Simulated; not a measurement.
# Zr2Ti3N5: a trial structure relaxed, part 3 of 3

The task: take a trial cell of Zr2Ti3N5 to zero force and stress.

DFT PBE, scalar-relativistic, plane waves, PAW. The steps go on from the part before.

**4. Full relaxation**

The end of the coarse run is made exact in the group found at a tolerance of 0.06 Å and reduced to its primitive cell. The moments had died out, so spin is switched off.

input.yaml reads:

```yaml
crystal:
  lattice:
    - [-1.5643079784, 1.5643079784, 10.9722211493]
    - [1.5643079784, -1.5643079784, 10.9722211493]
    - [1.5643079784, 1.5643079784, -10.9722211493]
  atoms:
    - { symbol: Zr, position: [0.1952603607, 0.1952603607, 0.0] }
    - { symbol: Zr, position: [0.8047396393, 0.8047396393, 0.0] }
    - { symbol: Ti, position: [0.0, 0.0, 0.0] }
    - { symbol: Ti, position: [0.5936001691, 0.5936001691, 0.0] }
    - { symbol: Ti, position: [0.4063998309, 0.4063998309, 0.0] }
    - { symbol: "N", position: [0.0948643476, 0.0948643476, 0.0] }
    - { symbol: "N", position: [0.6961428896, 0.6961428896, 0.0] }
    - { symbol: "N", position: [0.3038571104, 0.3038571104, 0.0] }
    - { symbol: "N", position: [0.9051356524, 0.9051356524, 0.0] }
    - { symbol: "N", position: [0.5, 0.5, 0.0] }
basis:
  ecutwfc: 420
kpoints:
  mp_grid: { grid: [16, 16, 16] }
hamiltonian:
  xc: pbe
scf:
  occupations: { method: gaussian, width: 0.1 }
output:
  forces: true
  stress: true
  eigenvalues: true
relax:
  adjacent_minimum: "off"
  f_tol: 0.01
  max_steps: 80
  cell: { stress_tol: 0.05 }
```

The run is started by

```sh
$ dft run input.yaml --threads 4 --pin off --max-ram 8192MiB --backend cpu --events-out ev --progress --plain --runs-dir out
```

The program printed:

```text
Warning: RAYON_NUM_THREADS=4 ignored (pool sized by the plan → 4); use --threads N
basis.fft_grid_basis auto: the FFT boxes are laid along the combinations [[1, 0, 1], [0, 1, 1], [0, 0, 1]] of the cell's own vectors, 3.129, 3.129 and 11.193 Å long. The dense box has 24×24×75 points. Along the cell's own vectors, as sized, it would have 75×75×75, 9.77 times as many. Of the 16 symmetry operations that the crystal satisfies within crystal.symmetry.tolerance (time reversal apart; of a slab, those that keep its plane) the dense box along the cell's own vectors carries 16, and the one as laid loses 12 of those. basis.fft_grid_basis: typed keeps the cell's own vectors: state it where this run's energies or levels are differenced outside the engine with another run's, or held beside a run that keeps those vectors.
Engine: dft, x86_64-unknown-linux-gnu
Pseudopotentials: kind: paw
Pseudopotential: Zr, paw, valence charge 12, recommended cutoff 420 eV (normal), Zr.paw
Pseudopotential: Ti, paw, valence charge 12, recommended cutoff 420 eV (normal), Ti.paw
Pseudopotential: N, paw, valence charge 5, recommended cutoff 420 eV (normal), N.paw
Functional definition: PBE
  parameter kappa = 0.804
  parameter beta = 0.06672455060314922
  exchange = pbe_x(kappa = kappa, mu = beta*pi^2/3)
  correlation = pbe_c(beta = beta)
Crystal: 10 atoms, lattice volume = 107.399 Å³
Basis set: ecut = 420 eV, 2105 PW (Γ), FFT grids on a1+a3, a2+a3, a3, exchange–correlation on 48×48×150 points (8 copies of the dense FFT grid, shifted against one another)
Bands: 53, of which v1, the nominal top of the filled ones, is band 43 counted from 1 (42 counted from 0)
Symmetry: 16 space group operations
Space group: I4/mmm (ITA 139), of the structure as read, at distance tolerance 4.8e-5 Å
k-points: 349 of 4096
Non-local potential: Zr, projectors of the file, l = 0: 3, l = 1: 2, l = 2: 2, l = 3: 2
Non-local potential: Ti, projectors of the file, l = 0: 3, l = 1: 2, l = 2: 3, l = 3: 1
Non-local potential: N, projectors of the file, l = 0: 2, l = 1: 2, l = 2: 1
PAW form: soft (Blöchl's): semilocal exchange-correlation on the pseudo side does not see the compensation charge
PAW one-centre angular grid: Zr, 590 points (default); XC on 64 Gauss nodes
PAW one-centre angular grid: Ti, 590 points (default); XC on 64 Gauss nodes
PAW one-centre angular grid: N, 110 points (default); XC on 64 Gauss nodes
Initial density: superposition of atomic densities (neutral atoms: chi_scale 0, normalization atom), corrected by the library's trained network
Initial wavefunctions: pseudopotential atomic-orbital guess
Functional: x = pbe(κ = 0.804, μ = 0.2195149727645171), c = pbe(β = 0.06672455060314922)
SCF iter   1: F=—  HF=-17803.358792 eV  |F-HF|=—  |Δ(HF+E_count)|=         —  Δρ=2.16e-3  dr2=1.98e-2  ethr=1.77e-3  ⟨swp⟩=4.4  Hψ=67469  notcnv=0
preconditioner: auto → Kerker (q_TF=auto, 2.624 Å⁻¹)  [metal: Δε(μ)=0.001 eV  Ē_g=8.357 eV  σ=0.100 eV  W_gap=0.00  n_scr=32 (ndim 8)  ℏωp=24.0 eV  f_vac=0.000  D(μ)=4.17/eV (n_scr^D=32)]
SCF iter   2: F=—  HF=-17803.356840 eV  |F-HF|=—  |Δ(HF+E_count)|=   1.95e-3  Δρ=1.29e-3  dr2=1.10e-2  ethr=2.33e-5  ⟨swp⟩=1.2  Hψ=21455  notcnv=0  defer=1
SCF iter   3: F=—  HF=-17803.356353 eV  |F-HF|=—  |Δ(HF+E_count)|=   4.87e-4  Δρ=3.41e-4  dr2=2.06e-4  ethr=1.30e-5  ⟨swp⟩=1.8  Hψ=18137  notcnv=0  defer=1
SCF iter   4: F=—  HF=-17803.356330 eV  |F-HF|=—  |Δ(HF+E_count)|=   2.27e-5  Δρ=9.91e-5  dr2=5.86e-5  ethr=2.42e-7  ⟨swp⟩=2.1  Hψ=28225  notcnv=0  defer=1
SCF iter   5: F=—  HF=-17803.356469 eV  |F-HF|=—  |Δ(HF+E_count)|=   1.39e-4  Δρ=3.13e-5  dr2=4.61e-6  ethr=6.89e-8  ⟨swp⟩=2.3  Hψ=25068  notcnv=0  defer=1
SCF iter   6: F=—  HF=-17803.356469 eV  |F-HF|=—  |Δ(HF+E_count)|=   2.61e-7  Δρ=1.02e-5  dr2=2.86e-7  ethr=5.42e-9  ⟨swp⟩=1.8  Hψ=19227  notcnv=0  defer=1
SCF iter   7: F=-17803.356469 eV  HF=-17803.356469 eV  |F-HF|=7.16e-9  |Δ(HF+E_count)|=   1.78e-8  Δρ=2.81e-6  dr2=1.18e-8  ethr=1.18e-10  ⟨swp⟩=9.1  Hψ=65682  notcnv=0
SCF 1 converged in 7 iterations: F = -17803.356469 eV  dr2 = 1.18e-8
relax step   1: F+E_penalty+E_count = -17803.35646895 eV  Δ(F+E_penalty+E_count) = +0.000e0 eV  max|allowed force component| = 4.706e-2 eV/Å  Δτ_max = 0.0000 Å  P = -0.073 GPa  Ω = 107.399 Å³  (7 SCF iters, dr2 threshold 1.00e-7 eV, accepted)
Crystal: 10 atoms, lattice volume = 107.326 Å³
Initial density: handed on by an earlier stage of this run
Initial wavefunctions: those handed on with the density
iter 1 solved again at ethr=1.50e-6 eV; its pass at ethr=3.10e-3 eV (dr2=1.27e-3 eV) is discarded
SCF iter   1: F=—  HF=-17803.356867 eV  |F-HF|=—  |Δ(HF+E_count)|=         —  Δρ=4.27e-4  dr2=1.25e-3  ethr=1.50e-6  ⟨swp⟩=1.0  Hψ=66265  notcnv=0
preconditioner: auto → Kerker (q_TF=auto, 2.624 Å⁻¹)  [metal: Δε(μ)=0.003 eV  Ē_g=8.356 eV  σ=0.100 eV  W_gap=0.02  n_scr=32 (ndim 8)  ℏωp=24.0 eV  f_vac=0.000  D(μ)=4.19/eV (n_scr^D=32)]
SCF iter   2: F=—  HF=-17803.356826 eV  |F-HF|=—  |Δ(HF+E_count)|=   4.01e-5  Δρ=2.21e-4  dr2=5.08e-4  ethr=1.47e-6  ⟨swp⟩=1.0  Hψ=18497  notcnv=0
SCF iter   3: F=—  HF=-17803.356799 eV  |F-HF|=—  |Δ(HF+E_count)|=   2.75e-5  Δρ=4.33e-5  dr2=1.81e-5  ethr=5.98e-7  ⟨swp⟩=1.2  Hψ=18592  notcnv=0
SCF iter   4: F=—  HF=-17803.356944 eV  |F-HF|=—  |Δ(HF+E_count)|=   1.45e-4  Δρ=2.17e-5  dr2=1.32e-6  ethr=2.12e-8  ⟨swp⟩=2.0  Hψ=30290  notcnv=0
iter 5 did not close the SCF: its close was put off for the readings that it lacked (scf_convergence_deferred on its scf_iter line)
SCF iter   5: F=-17803.356944 eV  HF=-17803.356944 eV  |F-HF|=1.08e-7  |Δ(HF+E_count)|=   1.12e-7  Δρ=5.27e-6  dr2=1.29e-7  ethr=1.55e-9  ⟨swp⟩=2.3  Hψ=22518  notcnv=0
SCF iter   6: F=-17803.356944 eV  HF=-17803.356944 eV  |F-HF|=3.82e-9  |Δ(HF+E_count)|=   1.29e-8  Δρ=1.82e-6  dr2=6.02e-9  ethr=1.52e-10  ⟨swp⟩=2.7  Hψ=61092  notcnv=0
the search or the solves at the SCF's close seem to have found levels that the self-consistency loop had missed (the run counts 1). By its estimate they hold under 1e-12 electrons; where the run keeps them, the occupations were computed again with them
SCF 2 converged in 6 iterations: F = -17803.356944 eV  dr2 = 6.02e-9
relax step   2: F+E_penalty+E_count = -17803.35694432 eV  Δ(F+E_penalty+E_count) = -4.754e-4 eV  max|allowed force component| = 2.768e-2 eV/Å  Δτ_max = 0.0021 Å  P = +0.075 GPa  Ω = 107.326 Å³  energy of the carried Pulay correction = +1.955e-4 eV  (6 SCF iters, dr2 threshold 1.57e-7 eV, accepted)
Crystal: 10 atoms, lattice volume = 107.363 Å³
iter 1 solved again at ethr=7.61e-7 eV; its pass at ethr=3.10e-3 eV (dr2=6.47e-4 eV) is discarded
SCF iter   1: F=—  HF=-17803.356820 eV  |F-HF|=—  |Δ(HF+E_count)|=         —  Δρ=3.45e-4  dr2=6.27e-4  ethr=7.61e-7  ⟨swp⟩=1.0  Hψ=66234  notcnv=0
preconditioner: auto → Kerker (q_TF=auto, 2.624 Å⁻¹)  [metal: Δε(μ)=0.002 eV  Ē_g=8.351 eV  σ=0.100 eV  W_gap=0.01  n_scr=32 (ndim 8)  ℏωp=24.0 eV  f_vac=0.000  D(μ)=4.20/eV (n_scr^D=32)]
SCF iter   2: F=—  HF=-17803.356797 eV  |F-HF|=—  |Δ(HF+E_count)|=   2.29e-5  Δρ=1.81e-4  dr2=2.56e-4  ethr=7.38e-7  ⟨swp⟩=1.0  Hψ=18497  notcnv=0
SCF iter   3: F=—  HF=-17803.356780 eV  |F-HF|=—  |Δ(HF+E_count)|=   1.73e-5  Δρ=3.27e-5  dr2=1.03e-5  ethr=3.02e-7  ⟨swp⟩=1.2  Hψ=18680  notcnv=0
SCF iter   4: F=—  HF=-17803.356935 eV  |F-HF|=—  |Δ(HF+E_count)|=   1.55e-4  Δρ=1.73e-5  dr2=6.40e-7  ethr=1.22e-8  ⟨swp⟩=2.0  Hψ=30851  notcnv=0
iter 5 did not close the SCF: its close was put off for the readings that it lacked (scf_convergence_deferred on its scf_iter line)
SCF iter   5: F=-17803.356935 eV  HF=-17803.356935 eV  |F-HF|=5.24e-8  |Δ(HF+E_count)|=   2.71e-8  Δρ=4.76e-6  dr2=6.37e-8  ethr=7.53e-10  ⟨swp⟩=2.2  Hψ=24123  notcnv=0
SCF iter   6: F=-17803.356935 eV  HF=-17803.356935 eV  |F-HF|=2.33e-9  |Δ(HF+E_count)|=   6.58e-9  Δρ=1.70e-6  dr2=3.96e-9  ethr=7.49e-11  ⟨swp⟩=2.5  Hψ=59197  notcnv=0
SCF 3 converged in 6 iterations: F = -17803.356935 eV  dr2 = 3.96e-9
relax step   3: F+E_penalty+E_count = -17803.35693487 eV  Δ(F+E_penalty+E_count) = +9.451e-6 eV  max|allowed force component| = 5.091e-3 eV/Å  Δτ_max = 0.0020 Å  P = -0.039 GPa  Ω = 107.363 Å³  energy of the carried Pulay correction = +9.554e-5 eV  (6 SCF iters, dr2 threshold 1.47e-7 eV, accepted)
Initial wavefunctions: pseudopotential atomic-orbital guess (no wavefunctions were taken with the density)
iter 1 solved again at ethr=1.67e-7 eV; its pass at ethr=3.10e-3 eV (dr2=1.42e-4 eV) is discarded
SCF iter   1: F=—  HF=-17803.356674 eV  |F-HF|=—  |Δ(HF+E_count)|=         —  Δρ=1.58e-5  dr2=4.92e-8  ethr=1.67e-7  ⟨swp⟩=3.3  Hψ=116922  notcnv=0
eigensolver tolerance schedule: the retry pair's looser diagonalisation over-reported the residual by 2880.44 of it (diagonalisation noise at 0.18 of the residual, at the tolerance the schedule requests for it); recorded, not acted on — ethr = c·dr2/N_el stays at c = 1.0e-1
preconditioner: auto → Kerker (q_TF=auto, 2.624 Å⁻¹)  [metal: Δε(μ)=0.000 eV  Ē_g=8.350 eV  σ=0.100 eV  W_gap=0.00  n_scr=32 (ndim 8)  ℏωp=24.0 eV  f_vac=0.000  D(μ)=4.19/eV (n_scr^D=32)]
SCF iter   2: F=—  HF=-17803.356833 eV  |F-HF|=—  |Δ(HF+E_count)|=   1.59e-4  Δρ=7.00e-6  dr2=9.79e-9  ethr=5.78e-11  ⟨swp⟩=3.1  Hψ=43909  notcnv=0
SCF iter   3: F=—  HF=-17803.356833 eV  |F-HF|=—  |Δ(HF+E_count)|=   5.16e-8  Δρ=4.76e-6  dr2=4.57e-9  ethr=1.15e-11  ⟨swp⟩=1.0  Hψ=18498  notcnv=0
SCF iter   4: F=—  HF=-17803.356833 eV  |F-HF|=—  |Δ(HF+E_count)|=   4.56e-8  Δρ=3.60e-7  dr2=2.55e-10  ethr=5.37e-12  ⟨swp⟩=2.1  Hψ=25601  notcnv=0
iter 5 did not close the SCF: its close was put off for the readings that it lacked (scf_convergence_deferred on its scf_iter line)
SCF iter   5: F=-17803.356833 eV  HF=-17803.356833 eV  |F-HF|=4.00e-11  |Δ(HF+E_count)|=  1.46e-11  Δρ=2.55e-7  dr2=5.54e-11  ethr=1.00e-12  ⟨swp⟩=1.0  Hψ=18497  notcnv=0
SCF iter   6: F=-17803.356833 eV  HF=-17803.356833 eV  |F-HF|=3.64e-12  |Δ(HF+E_count)|=  7.64e-11  Δρ=1.04e-7  dr2=9.56e-12  ethr=1.00e-12  ⟨swp⟩=3.2  Hψ=57302  notcnv=0
SCF 4 converged in 6 iterations: F = -17803.356833 eV  dr2 = 9.56e-12
relax step   4: F+E_penalty+E_count = -17803.35683303 eV  Δ(F+E_penalty+E_count) = +1.018e-4 eV  max|allowed force component| = 5.085e-3 eV/Å  Δτ_max = 0.0000 Å  P = -0.040 GPa  Ω = 107.363 Å³  stress off target by 4.27e-2 GPa  SCF on the basis re-selected at this cell (its energy is not comparable with the rows above)  (6 SCF iters)
basis re-selected at this cell: Δ(F+E_penalty+E_count) = +1.018e-4 eV, ΔP = -0.001 GPa vs the last step (what re-selecting the basis moved, of the pressure what is left beyond the Pulay correction that the steps carried, after the strain that the cell walked since its last selection, with what the two solves' SCF thresholds leave and, on support functions, any second-order correction that the steps lacked; it is no measure of the basis error at this ecutwfc). This SCF's stress stands 4.27e-2 GPa from its target on what of the cell is left free (relax.cell.stress_tol is 5.00e-2 GPa) and its largest allowed force component is 5.08e-3 eV/Å (relax.f_tol is 1.00e-2 eV/Å): within both
SCF converged after 6 iterations
Free energy (F): -17803.356833 eV
Harris-Foulkes:  -17803.356833 eV  (|F-HF|=3.64e-12)
Internal energy: -17803.335866 eV  (E = F + TS)
E sigma→0 (E₀):  -17803.346349 eV
Entropy (-TS):   -0.020967 eV (-2.097 meV/atom)
Fermi energy:    17.006074 eV
--- Per-component energies (eV) ---
  E_band       = -351.970512
  E_kinetic    = 2152.320749
  E_local      = -3844.477105  (includes V_loc(G=0)·N_el)
  E_nonlocal   = 400.890161
  E_hartree    = 1423.064204
  E_xc         = -927.205845
  E_vxc        = -1144.775623  (∫ρ·V_xc dr)
  E_paw        = -9682.623584  (= ΣΔE_a)
  E_vpaw       = -762.058127  (= ΣTr[D̂ρ^β])
  E_aug_tail   = 0.001011  (compensation charges beyond the density's cutoff)
  E_ewald      = -7325.305458
  E_smearing   = -0.020967  (= −TS)
  E_closure    = 0.000000  (closes the sum)
  Σ components = -17803.356833   (vs F -17803.356833, Δ=0.00e0)
--- Forces (eV/Å), atoms counted from 1 ---
  atom   1  Zr     0.00000000     0.00000000    -0.00005051
  atom   2  Zr    -0.00000000     0.00000000     0.00005051
  atom   3  Ti     0.00000000     0.00000000     0.00000000
  atom   4  Ti    -0.00000000     0.00000000     0.00280992
  atom   5  Ti    -0.00000000     0.00000000    -0.00280992
  atom   6  N      0.00000000    -0.00000000    -0.00493247
  atom   7  N      0.00000000     0.00000000    -0.00508489
  atom   8  N     -0.00000000    -0.00000000     0.00508489
  atom   9  N      0.00000000    -0.00000000     0.00493247
  atom  10  N      0.00000000     0.00000000     0.00000000
  max |Σ_I F_I| component: 3.47e-18 eV/Å
--- Stress (GPa, compression-positive) ---
       -0.042663       0.000000       0.000000
        0.000000      -0.042663       0.000000
        0.000000       0.000000      -0.034148
  P = ⅓ Tr σ = -0.0398 GPa (-0.398 kbar)
--- Band table (eV; the first three rows and the last of 349) ---
  k-point 0: bands = ["-40.8865", "-40.8563", "-40.8016", "-32.3423", "-32.2536", "-17.2792", "-17.1512", "-17.1183", "-17.1183", "-17.0524", "-17.0524", "-16.9706", "-16.9706", "-16.9640", "-10.8233", "-10.3372", "-10.2107", "-10.2107", "-10.0589", "-10.0589", "0.3971", "1.1232", "1.1682", "1.3919", "1.6793", "11.3143", "11.4195", "11.5467", "11.5706", "13.5351", "13.5351", "13.6798", "13.6798", "13.8638", "13.8922", "13.8922", "14.0025", "14.0025", "14.2127", "14.6596", "14.6853", "14.6853", "15.3013", "15.5167", "16.4763", "16.4763", "16.5792", "17.4390", "17.7003", "17.8466", "18.3174", "18.3694", "18.3694"]
  k-point 1: bands = ["-40.8836", "-40.8548", "-40.8017", "-32.3349", "-32.2495", "-17.2766", "-17.1757", "-17.1265", "-17.1015", "-17.0690", "-17.0591", "-16.9781", "-16.9758", "-16.9552", "-10.8139", "-10.3753", "-10.2387", "-10.2061", "-10.1012", "-10.0827", "0.4940", "1.2278", "1.2810", "1.4587", "1.7308", "11.3070", "11.3583", "11.4839", "11.4980", "13.0588", "13.1696", "13.2472", "13.3496", "13.4297", "13.4896", "13.5002", "13.5461", "13.9804", "14.4749", "14.4821", "14.8164", "14.8804", "15.7792", "15.8965", "16.3552", "16.7765", "16.8724", "17.6066", "17.9304", "18.0511", "18.3210", "18.4749", "18.6728"]
  k-point 2: bands = ["-40.8753", "-40.8507", "-40.8017", "-32.3141", "-32.2381", "-17.2706", "-17.2102", "-17.1499", "-17.0997", "-17.0951", "-17.0782", "-16.9917", "-16.9905", "-16.9447", "-10.7909", "-10.4628", "-10.3178", "-10.2093", "-10.2073", "-10.1500", "0.7472", "1.5021", "1.5578", "1.6474", "1.8648", "11.1615", "11.2134", "11.2840", "11.3481", "12.4168", "12.4630", "12.4877", "12.6640", "12.7154", "12.7319", "12.8684", "13.0499", "13.0960", "14.1447", "14.1516", "15.8335", "15.8931", "16.0046", "16.6936", "16.7080", "17.3956", "17.5395", "17.7402", "18.1987", "18.2723", "18.4030", "18.5923", "19.0211"]
  k-point 348: bands = ["-40.8865", "-40.8563", "-40.8016", "-32.3423", "-32.2536", "-17.2792", "-17.1512", "-17.1183", "-17.1183", "-17.0524", "-17.0524", "-16.9707", "-16.9707", "-16.9640", "-10.8229", "-10.3376", "-10.2107", "-10.2107", "-10.0589", "-10.0589", "0.5878", "0.7118", "1.2228", "1.5944", "1.6504", "10.9109", "10.9277", "11.8802", "13.1609", "13.2627", "13.5160", "13.5160", "13.6350", "13.6350", "13.7880", "13.9649", "13.9649", "14.2831", "14.2831", "14.2875", "14.2875", "14.6284", "14.6357", "16.0325", "16.3865", "16.9187", "16.9187", "17.4424", "17.6967", "17.6967", "17.8358", "18.3179", "18.3278"]
--- Relaxed structure (3 steps of the walk, 3 accepted, 1 SCFs on fresh bases) ---
  F+E_penalty+E_count = -17803.35683303 eV   max|allowed force component| = 5.085e-3 eV/Å   (the final SCF, on the basis selected at the relaxed cell)
  cell:  # Å, volume = 107.3634 Å³
    - [-1.56369183773395, 1.56369183773395, 10.977257531035873]
    - [1.56369183773395, -1.56369183773395, 10.977257531035873]
    - [1.56369183773395, 1.56369183773395, -10.977257531035873]
  atoms:
    - { symbol: Zr, position: [0.1953142687983465, 0.1953142687983465, -7.04546564646547e-36] }
    - { symbol: Zr, position: [0.8046857312016534, 0.8046857312016534, -1.9013837450803842e-35] }
    - { symbol: Ti, position: [2.8695725435648046e-37, 1.5754739846678498e-35, 1.275055067171201e-35] }
    - { symbol: Ti, position: [0.5937892151054995, 0.5937892151054995, -1.7754843605337925e-36] }
    - { symbol: Ti, position: [0.4062107848945004, 0.4062107848945004, -1.1993705616416378e-36] }
    - { symbol: N, position: [0.09498632819451924, 0.09498632819451924, -8.991565002928917e-37] }
    - { symbol: N, position: [0.696200782311664, 0.696200782311664, -1.564437761330187e-35] }
    - { symbol: N, position: [0.303799217688336, 0.303799217688336, -1.426233351314976e-35] }
    - { symbol: N, position: [0.9050136718054806, 0.9050136718054806, -2.0350886560498526e-35] }
    - { symbol: N, position: [0.5, 0.5, 7.469819356852358e-36] }
```

Wall time 65 s (4 threads of Intel Xeon 6975P-C (Granite Rapids), shared host); peak memory 1.6 GiB.

The steps of the relaxation:

| step | E - E(step 1) (eV/cell) | largest force component (eV/Å) | pressure (GPa) | volume (Å³) |
| --- | --- | --- | --- | --- |
| 1 | 0.0000 | 0.0471 | -0.07 | 107.40 |
| 2 | -0.0005 | 0.0277 | 0.08 | 107.33 |
| 3 | -0.0005 | 0.0051 | -0.04 | 107.36 |
| 4 | -0.0004 | 0.0051 | -0.04 | 107.36 |

Step 1 is the start. Step 4 repeats the geometry before it on a plane-wave basis chosen anew for that cell, so its energy need not be comparable with the rows above.

Lengths and angles in the start's conventional setting:

|  | before | after | change |
| --- | --- | --- | --- |
| a (Å) | 3.129 | 3.127 | 0.0 % |
| b (Å) | 3.129 | 3.127 | 0.0 % |
| c (Å) | 21.944 | 21.955 | 0.0 % |
| volume (Å³/atom) | 10.74 | 10.74 | 0.0 % |
| shortest distance (Å) | 2.054 | 2.059 | +0.2 % |
| space group (0.01 Å) | I4/mmm | I4/mmm | same |

The run keeps the 16 symmetry operations of the start, so it could not have lowered the symmetry.

**5. Changed: accuracy medium, ecutwfc left out**

input.yaml reads:

```yaml
crystal:
  lattice:
    - [-1.5636918377, 1.5636918377, 10.977257531]
    - [1.5636918377, -1.5636918377, 10.977257531]
    - [1.5636918377, 1.5636918377, -10.977257531]
  atoms:
    - { symbol: Zr, position: [0.1953142688, 0.1953142688, 0.0] }
    - { symbol: Zr, position: [0.8046857312, 0.8046857312, 0.0] }
    - { symbol: Ti, position: [0.0, 0.0, 0.0] }
    - { symbol: Ti, position: [0.5937892151, 0.5937892151, 0.0] }
    - { symbol: Ti, position: [0.4062107849, 0.4062107849, 0.0] }
    - { symbol: "N", position: [0.0949863282, 0.0949863282, 0.0] }
    - { symbol: "N", position: [0.6962007823, 0.6962007823, 0.0] }
    - { symbol: "N", position: [0.3037992177, 0.3037992177, 0.0] }
    - { symbol: "N", position: [0.9050136718, 0.9050136718, 0.0] }
    - { symbol: "N", position: [0.5, 0.5, 0.0] }
kpoints:
  mp_grid: { grid: [16, 16, 16] }
hamiltonian:
  xc: pbe
scf:
  occupations: { method: gaussian, width: 0.1 }
output:
  forces: true
  eigenvalues: true
  stress: true
accuracy: medium
```

The run is started by

```sh
$ dft run input.yaml --threads 4 --pin off --max-ram 8192MiB --backend cpu --events-out ev --progress --plain --runs-dir out
```

The program printed (excerpt; [...] marks lines left out):

```text
Warning: RAYON_NUM_THREADS=4 ignored (pool sized by the plan → 4); use --threads N
[...]
[... 5 set-up lines as earlier in the session ...]
[...]
Crystal: 10 atoms, lattice volume = 107.363 Å³
[...]
  atom   5  Ti     0.00000000     0.00000000    -0.00289440
  atom   6  N      0.00000000     0.00000000    -0.00494366
  atom   7  N      0.00000000    -0.00000000    -0.00508708
  atom   8  N      0.00000000    -0.00000000     0.00508708
[...]
--- Stress (GPa, compression-positive) ---
       -0.042459       0.000000       0.000000
        0.000000      -0.042459       0.000000
        0.000000       0.000000      -0.034152
  P = ⅓ Tr σ = -0.0397 GPa (-0.397 kbar)
--- Band table (eV; the first three rows and the last of 349) ---
[...]
```

Run time: 14 s. Hardware: 4 threads of Intel Xeon 6975P-C (Granite Rapids), shared host; peak memory 1.5 GiB.

| run | ending | energy change | pressure (GPa) | gap (eV) | force (eV/Å) | cycles | time |
| --- | --- | --- | --- | --- | --- | --- | --- |
| step 4 | converged | 0 | 0.0 | 0.00 | 0.01 | - | 65 s |
| variant | converged | 0.0 meV/atom | 0.0 | 0.00 | 0.01 | 7 | 14 s |

The changed keys (accuracy and ecutwfc) make no visible difference here (energy 0.0 meV/atom).

**6. Outcome**

What follows sums up all 3 parts. Changes of volume or cell count from the first structure of part 1.

| quantity | value |
| --- | --- |
| symmetry at the end (tolerance 0.05 Å) | space group I4/mmm (No. 139) |
| conventional cell | a = 3.127 Å, b = 3.127 Å, c = 21.955 Å, α = 90.00°, β = 90.00°, γ = 90.00° |
| volume | 10.74 Å³/atom |
| energy over the elements (uncorrected; H, N, O, F and Cl as molecules) | -1.66 eV/atom |
| gap on the mesh | none (metal) |

The space group I4/mmm (No. 139) is kept, and the volume per atom shrinks by 16.2 % from the first guess. A negative formation energy is needed for stability but isn't enough; other structures and compounds were not set against it here. No finished test with a distortion of lower symmetry is shown, so the end may be a saddle point. A spin-polarised run here lost its starting moments, which speaks against magnetism, though one start doesn't rule it out. Other magnetic orders were not searched.
